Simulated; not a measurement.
# One shape, several levels: triplet C3H3F3O2

We compute a comparison of 6 runs (UHF/3-21G, UHF/6-31G*, UB3LYP/6-31G*, UPBE/6-31G*, USVWN5/6-31G*, UCCSD(T)/6-31G*) of triplet C3H3F3O2. 

Program for the calculation: unnamed code.

64 further runs of the same task are left out: 64 set aside as unsound or not needed. Runs told in other sessions of the task aren't counted.

## (1) The molecule

C3H3F3O2 has 11 atoms, charge 0, and is taken as a triplet. As SMILES of the parent species, `COC(=O)C(F)(F)F`. The coordinates come from a PBE0-D4/def2-TZVP relaxation. This is one conformer, not always the lowest. That shape belongs to the parent species and isn't relaxed for this state.

Bond lengths: C1–O2 1.430 Å, O2–C3 1.320 Å, C3–O4 1.193 Å, C3–C5 1.545 Å, C5–F6 1.334 Å, C5–F7 1.321 Å, C5–F8 1.333 Å, C1–H9 1.086 Å, C1–H10 1.090 Å, C1–H11 1.090 Å. Some angles: C1–O2–C3 115.3°, O2–C3–O4 127.1°, O2–C3–C5 109.6°, O4–C3–C5 123.3°, C3–C5–F6 110.4°, C3–C5–F7 110.4°, C3–C5–F8 110.6°, F6–C5–F7 108.6°, F6–C5–F8 108.2°, F7–C5–F8 108.6°.

## (2) A single-point energy at UHF/3-21G (run 1)

Input file input.yaml:

```yaml
basis:
  gaussian:
    orbitals: 3-21G.json
crystal:
  periodic: [false, false, false]
  atoms:
    - {symbol: C, position_ang: [0.987340, -1.388300, 0.800210]}
    - {symbol: O, position_ang: [0.048370, -0.316560, 0.677640]}
    - {symbol: C, position_ang: [-0.029210, 0.230460, -0.520820]}
    - {symbol: O, position_ang: [0.592550, -0.074050, -1.492370]}
    - {symbol: C, position_ang: [-1.073790, 1.368470, -0.504200]}
    - {symbol: F, position_ang: [-0.719200, 2.313270, 0.367600]}
    - {symbol: F, position_ang: [-1.175430, 1.917080, -1.701670]}
    - {symbol: F, position_ang: [-2.270350, 0.900460, -0.147950]}
    - {symbol: H, position_ang: [0.921890, -1.718460, 1.833240]}
    - {symbol: H, position_ang: [1.992680, -1.035020, 0.570100]}
    - {symbol: H, position_ang: [0.725140, -2.197350, 0.118230]}
magnetization:
  spin_polarized: true
  initial_magnetization: 2
output: {orbitals: {seedname: orbitals}}
hamiltonian:
  xc: hf
accuracy: high
```

The basis set 3-21G is read from a file made from the Basis Set Exchange's data (not shown).

Run with:

```console
$ dft run input.yaml --threads 1 --pin off --max-ram 3480MiB --events-out events.jsonl --progress --plain --runs-dir runs
```

The program printed:

```text
Warning: RAYON_NUM_THREADS=1 ignored (pool sized by the plan → 1); use --threads N
Functional definition: HF
  name "HF"
  exchange = exact_x
  correlation = 0
1800 factors; integrals over basis functions are off by at most 9.7e-9 eV
mean field evaluation 1: about -15234.9367 eV, gradient 3.5e1 eV
mean field evaluation 2: about -15234.9379 eV, gradient 3.5e1 eV
mean field evaluation 4: about -15241.9083 eV, gradient 5.1e0 eV
mean field evaluation 8: about -15242.6675 eV, gradient 4.8e-1 eV
mean field evaluation 16: about -15242.6755 eV, gradient 9.9e-8 eV
mean field evaluation 32: about -15241.8699 eV, gradient 3.4e-1 eV
mean field evaluation 64: about -15241.4003 eV, gradient 3.7e0 eV
mean field -15242.67551218 eV, -560.1579932160 hartree, gradient 9.9e-8 eV, S^2 2.010427; 2 other end points of the search recorded, 0 dependent functions left out
reference -15242.67551218 eV, -560.1579932160 hartree; 33, 31 occupied and 45, 47 virtual orbitals, 1800 factors
Total energy: -15242.67551218 eV, -560.1579932160 hartree
```

Run time: 7.8 s. Hardware: 1 thread of Arm Neoverse V1, shared host; peak memory 0.31 GiB.

## (3) The energy at UHF/6-31G(d) (spherical functions) (run 2)

Input file job.yaml:

```yaml
crystal:
  periodic: [false, false, false]
  atoms:
    - {symbol: C, position_ang: [0.987340, -1.388300, 0.800210]}
    - {symbol: O, position_ang: [0.048370, -0.316560, 0.677640]}
    - {symbol: C, position_ang: [-0.029210, 0.230460, -0.520820]}
    - {symbol: O, position_ang: [0.592550, -0.074050, -1.492370]}
    - {symbol: C, position_ang: [-1.073790, 1.368470, -0.504200]}
    - {symbol: F, position_ang: [-0.719200, 2.313270, 0.367600]}
    - {symbol: F, position_ang: [-1.175430, 1.917080, -1.701670]}
    - {symbol: F, position_ang: [-2.270350, 0.900460, -0.147950]}
    - {symbol: H, position_ang: [0.921890, -1.718460, 1.833240]}
    - {symbol: H, position_ang: [1.992680, -1.035020, 0.570100]}
    - {symbol: H, position_ang: [0.725140, -2.197350, 0.118230]}
basis:
  gaussian:
    orbitals: 6-31G_st_-spherical.json
accuracy: high
output:
  orbitals: {seedname: orbitals}
magnetization:
  spin_polarized: true
  initial_magnetization: 2
hamiltonian:
  xc: hf
```

The basis set 6-31G* is read from a file made from the Basis Set Exchange's data (not shown).

Run with:

```console
$ dft run job.yaml --threads 1 --pin off --max-ram 3480MiB --events-out events.jsonl --progress --plain --runs-dir runs
```

The program printed:

```text
Warning: RAYON_NUM_THREADS=1 ignored (pool sized by the plan → 1); use --threads N
[... 4 set-up lines as earlier in the session ...]
2801 factors; integrals over basis functions are off by at most 9.4e-9 eV
mean field evaluation 1: about -15318.0700 eV, gradient 3.8e1 eV
mean field evaluation 2: about -15318.0831 eV, gradient 3.8e1 eV
mean field evaluation 4: about -15325.4037 eV, gradient 5.5e0 eV
mean field evaluation 8: about -15326.3682 eV, gradient 5.9e-1 eV
mean field evaluation 16: about -15326.3808 eV, gradient 2.2e-8 eV
mean field evaluation 32: about -15325.5679 eV, gradient 4.7e-1 eV
mean field evaluation 64: about -15325.2538 eV, gradient 1.6e0 eV
mean field -15326.38075813 eV, -563.2341042673 hartree, gradient 5.3e-8 eV, S^2 2.014957; 2 other end points of the search recorded, 0 dependent functions left out
reference -15326.38075813 eV, -563.2341042673 hartree; 33, 31 occupied and 85, 87 virtual orbitals, 2801 factors
Total energy: -15326.38075813 eV, -563.2341042673 hartree
```

Wall time 25 s (1 thread of Arm Neoverse V1, shared host); peak memory 0.6 GiB.

Runs 3 to 5 aren't shown in full; the table further down has their settings and results.

## (4) The energy at UCCSD(T)/6-31G(d) (spherical functions) (run 6)

Input file in.yaml:

```yaml
crystal:
  periodic: [false, false, false]
  atoms:
    - {symbol: C, position_ang: [0.987340, -1.388300, 0.800210]}
    - {symbol: O, position_ang: [0.048370, -0.316560, 0.677640]}
    - {symbol: C, position_ang: [-0.029210, 0.230460, -0.520820]}
    - {symbol: O, position_ang: [0.592550, -0.074050, -1.492370]}
    - {symbol: C, position_ang: [-1.073790, 1.368470, -0.504200]}
    - {symbol: F, position_ang: [-0.719200, 2.313270, 0.367600]}
    - {symbol: F, position_ang: [-1.175430, 1.917080, -1.701670]}
    - {symbol: F, position_ang: [-2.270350, 0.900460, -0.147950]}
    - {symbol: H, position_ang: [0.921890, -1.718460, 1.833240]}
    - {symbol: H, position_ang: [1.992680, -1.035020, 0.570100]}
    - {symbol: H, position_ang: [0.725140, -2.197350, 0.118230]}
basis:
  gaussian: {orbitals: 6-31G_st_-spherical.json}
magnetization: {spin_polarized: true, initial_magnetization: 2}
correlation: {method: ccsd_t, frozen_orbitals: {C: 1, F: 1, H: 0, O: 1}}
accuracy: high
scf: {omitted_lower_state_checks: [cluster_reference, increment]}
```

The basis set 6-31G* is read from a file made from the Basis Set Exchange's data (not shown).

Run with:

```console
$ dft run in.yaml --threads 1 --pin off --max-ram 3480MiB --events-out events.jsonl --progress --plain --runs-dir runs
```

The program printed:

```text
Warning: RAYON_NUM_THREADS=1 ignored (pool sized by the plan → 1); use --threads N
[... 13 lines left out ...]
8 core orbitals not correlated: weight in the atoms' cores, before any rotation towards them, 1.000 or more for the frozen orbitals, at most 0.000 for the correlated occupied ones
[... 34 lines left out ...]
Total energy: -15360.14453472 eV, -564.4749001711 hartree
Checks for a lower state left out: cluster_reference, increment
```

Run time: 18 min. Hardware: 1 thread of Arm Neoverse V1, shared host; peak memory 3 GiB.

## (5) The series

| run | level | frozen core orbitals | energy (Eh) | HOMO energy (eV) | ⟨S²⟩ | wall time |
| --- | --- | --- | --- | --- | --- | --- |
| 1 | UHF/3-21G | – | -560.157993 | -7.84 | 2.010 | 7.8 s |
| 2 | UHF/6-31G* (spherical functions) | – | -563.234104 | -7.56 | 2.015 | 25 s |
| 3 | UB3LYP/6-31G* (spherical functions) | – | -565.892167 | -3.09 | 2.005 | 47 s |
| 4 | UPBE/6-31G* (spherical functions) | – | -565.322567 | -1.72 | 2.003 | 30 s |
| 5 | USVWN5/6-31G* (spherical functions) | – | -561.891047 | -1.83 | 2.002 | 15 s |
| 6 | UCCSD(T)/6-31G* (spherical functions) | 8 | -564.474900 | – | 2.015 | 18 min |

## (6) Outcome

| quantity | value |
| --- | --- |
| run 6: total energy | -564.47490 Eh |
| run 6: correlation energy (8 core orbitals frozen) | -1240.8 mEh |
| run 6: (T) correction | -31.01 mEh |
| run 6: ⟨S²⟩ of the reference determinant | 2.015 |
| run 6: T1 diagnostic | 0.019 |

Totals of different functionals can't be ranked against each other. All runs together took 20 min, the longest 18 min.
